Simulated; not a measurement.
# V3Ir: the cost of one run

Program: an electronic-structure code. Level of theory: DFT PBE, scalar-relativistic, plane waves, PAW. These are calculated values, not measurements.

### Step 1. The structure to begin with

The structure is cubic, space group Fm-3m (No. 225). Conventional cell: a = 6.167 Å, b = 6.167 Å, c = 6.167 Å, α = 90.00°, β = 90.00°, γ = 90.00°. V (site symmetry m-3m) is surrounded by 8 V at 2.67 Å. V (site symmetry -43m) has 4 V at 2.67 Å and 4 Ir at 2.67 Å as nearest neighbours. Ir (site symmetry m-3m) is surrounded by 8 V at 2.67 Å.

Structure file:

```xyz
4
Lattice="0.0000 3.0837 3.0837 3.0837 0.0000 3.0837 3.0837 3.0837 0.0000" Properties=species:S:1:pos:R:3 pbc="T T T"
V     3.0837    3.0837    3.0837
V     1.5418    1.5418    1.5418
V     4.6255    4.6255    4.6255
Ir    0.0000    0.0000    0.0000
```

This is candidate A: BiF3 (D0_3) type (Fm-3m, No. 225).

(A quick probe on a coarse mesh, which set the mesh and smearing, is not shown.)

### Step 3. A loose first relaxation (candidate A)

The input, input.yaml:

```yaml
crystal:
  lattice:
    - [0.0, 3.0836870341, 3.0836870341]
    - [3.0836870341, 0.0, 3.0836870341]
    - [3.0836870341, 3.0836870341, 0.0]
  atoms:
    - { symbol: V, position: [0.5, 0.5, 0.5] }
    - { symbol: V, position: [0.25, 0.25, 0.25] }
    - { symbol: V, position: [0.75, 0.75, 0.75] }
    - { symbol: Ir, position: [0.0, 0.0, 0.0] }
basis:
  ecutwfc: 420
kpoints:
  mp_grid: { grid: [6, 6, 6] }
hamiltonian:
  xc: pbe
scf:
  occupations: { method: gaussian, width: 0.1 }
  lower_state_search: "off"
output:
  forces: true
  stress: true
  eigenvalues: true
relax:
  adjacent_minimum: "off"
  f_tol: 0.04
  max_steps: 70
  cell: { stress_tol: 0.4 }
```

The run is started by

```
> dft run input.yaml --threads 1 --pin off --max-ram 2560MiB --backend cpu --events-out ev --progress --plain --runs-dir out
```

What time and memory should one allow on 1 thread of Arm Neoverse V2, shared host?

About 8.6 s, with a peak of 0.34 GiB.
